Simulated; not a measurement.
# Zn2CdTe3: properties of a relaxed candidate, part 3 of 3

This session takes a relaxed cell of Zn2CdTe3 and sets out to get the carriers' masses and repeat the electronic structure at other levels of theory.

DFT PBE, scalar-relativistic, plane waves, PAW.

**5. Variant: xc_grid 4, occupations.method fermi_dirac, occupations.width 0.001**

Contents of input.yaml:

```yaml
crystal:
  lattice:
    - [4.4572321909, 0.0, 0.0]
    - [-2.2286160954, 3.8600763079, 0.0]
    - [0.0, 0.0, 22.1114411]
  atoms:
    - { symbol: Zn, position: [0.3333333333, 0.6666666667, 0.003139] }
    - { symbol: Zn, position: [0.3333333333, 0.6666666667, 0.663275] }
    - { symbol: Zn, position: [0.6666666667, 0.3333333333, 0.163275] }
    - { symbol: Zn, position: [0.6666666667, 0.3333333333, 0.503139] }
    - { symbol: Cd, position: [0.3333333333, 0.6666666667, 0.3354] }
    - { symbol: Cd, position: [0.6666666667, 0.3333333333, 0.8354] }
    - { symbol: Te, position: [0.3333333333, 0.6666666667, 0.124606] }
    - { symbol: Te, position: [0.3333333333, 0.6666666667, 0.464273] }
    - { symbol: Te, position: [0.3333333333, 0.6666666667, 0.784307] }
    - { symbol: Te, position: [0.6666666667, 0.3333333333, 0.284307] }
    - { symbol: Te, position: [0.6666666667, 0.3333333333, 0.624606] }
    - { symbol: Te, position: [0.6666666667, 0.3333333333, 0.964273] }
basis:
  ecutwfc: 420
  xc_grid: 4
kpoints:
  mp_grid: { grid: [6, 6, 2] }
hamiltonian:
  xc: pbesol
scf:
  occupations: { method: fermi_dirac, width: 0.001 }
output:
  forces: true
  eigenvalues: true
  stress: true
```

Started as:

```bash
> dft run input.yaml --threads 4 --pin off --max-ram 8192MiB --backend cpu --events-out ev --progress --plain --runs-dir out
```

Log, shortened:

```text
Warning: RAYON_NUM_THREADS=4 ignored (pool sized by the plan → 4); use --threads N
[...]
Pseudopotentials: kind: paw
Pseudopotential: Zn, paw, valence charge 12, recommended cutoff 420 eV (normal), Zn.paw
Pseudopotential: Cd, paw, valence charge 20, recommended cutoff 420 eV (normal), Cd.paw
Pseudopotential: Te, paw, valence charge 16, recommended cutoff 420 eV (normal), Te.paw
Functional definition: PBEsol
[...]
Crystal: 12 atoms, lattice volume = 380.433 Å³
[...]
  atom   5  Cd     0.00000000    -0.00000000    -0.04438613
  atom   6  Cd    -0.00000000     0.00000000    -0.04438613
  atom   7  Te     0.00000000    -0.00000000    -0.00799963
  atom   8  Te     0.00000000    -0.00000000    -0.00616742
[...]
--- Stress (GPa, compression-positive) ---
       -2.307115       0.000000       0.000000
       -0.000000      -2.307115       0.000000
        0.000000       0.000000      -2.396390
  P = ⅓ Tr σ = -2.3369 GPa (-23.369 kbar)
--- Band table (eV; the first three rows and the last of 14) ---
[...]
```

Run time: 12 s. Hardware: 4 threads of Intel Xeon Platinum 8375C at 2.90GHz (Ice Lake), shared host; peak memory 1.6 GiB.

| run | ending | energy change | pressure (GPa) | gap (eV) | force (eV/Å) | cycles | time |
| --- | --- | --- | --- | --- | --- | --- | --- |
| step 4 | converged | 0 | -2.3 | 0.64 | 0.04 | 9 | 83 s |
| variant | converged | 0.0 meV/atom (σ→0) | -2.3 | 0.64 | 0.04 | 9 | 12 s |

Changing the numerical grids and smearing hardly moves the energy: 0.0 meV/atom.

**6. The levels side by side**

| level | gap (eV) | pressure (GPa) | CPU time | against the first |
| --- | --- | --- | --- | --- |
| PBE | 0.73 | 0.0 | 5.3 min | × 1 |
| PBEsol | 0.64 | -2.3 | 5.4 min | × 1 |

All at the geometry relaxed with the first.

**7. Summary of results**

This closing draws on all 3 parts.

```
                                     quantity                                         value
                            gap over the zone                               0.73 eV, direct
valence top, conduction bottom (fractional k)  (0.000, 0.000, 0.000), (0.000, 0.000, 0.000)
                                  hole masses  0.07 to 1.49 m0 along the directions sampled
                              electron masses  0.07 to 0.07 m0 along the directions sampled
                                 gap (PBEsol)                   0.64 eV, direct on the path
```

**Reading.** The curvatures give 0.07 m0 for electrons and 0.07 to 1.49 m0 for holes. These cover the sampled directions only. The gap runs from 0.64 eV with PBEsol to 0.73 eV with PBE. At this fixed cell PBEsol gives -2.3 GPa, so it would relax to a smaller volume. These runs have no spin-orbit coupling; with Te it would split and shift bands.
